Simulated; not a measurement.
# TiSn: the effect of target pressure

TiSn:

```xyz
2
Lattice="0.0000 2.8005 2.8005 2.8005 0.0000 2.8005 2.8005 2.8005 0.0000" Properties=species:S:1:pos:R:3 pbc="T T T"
Ti    0.0000    0.0000    0.0000
Sn    2.8005    2.8005    2.8005
```

The cell was built by a generator and needn't be a form met in nature.

Alike in all runs:

```yaml
Program: an electronic-structure code
Task: relaxation of cell and atoms
Functional: PBE
Potentials_or_basis: built-in PAW
Cutoff: "420 eV (not typed: the program's choice for these potentials)"
k_mesh: 8 × 8 × 8
Occupations: fermi-dirac, width 0.05 eV
Spin: no spin polarisation
```

Each run relaxes the cell or the atoms first.

```csv
target pressure,relaxed volume (Å³/atom)
0 GPa,?
2 GPa,21.47
5 GPa,20.82
10 GPa,19.92
20 GPa,18.57
30 GPa,17.56
```

Task: What does the run with target pressure 0 GPa give?

Result: Relaxed volume 21.96 Å³/atom.

Worked out: In Murnaghan's law V^(-B') rises as a straight line in P. The other rows fit best with B' = 3.8, V0 = 21.95 Å³/atom and B0 = 85 GPa, which gives 21.95 Å³/atom at 0 GPa, against the run's 21.96.

Caveats: the plane-wave basis is chosen anew once the cell has moved, so the energies of steps on either side of that aren't comparable; the volume moved by over 15 % (some runs).

Time and hardware: 6 timed runs behind this (PBE cell relaxation; inputs of 2 atoms) needed 2.1 to 5.4 s of wall time each (median 4.5 s), on 2 threads of Arm Neoverse V2. Launch command: `dft run input.yaml --threads 2 --pin off --max-ram 5632MiB --backend cpu --events-out ev --progress --plain --runs-dir out`. The hosts were shared, and the program was a development build.
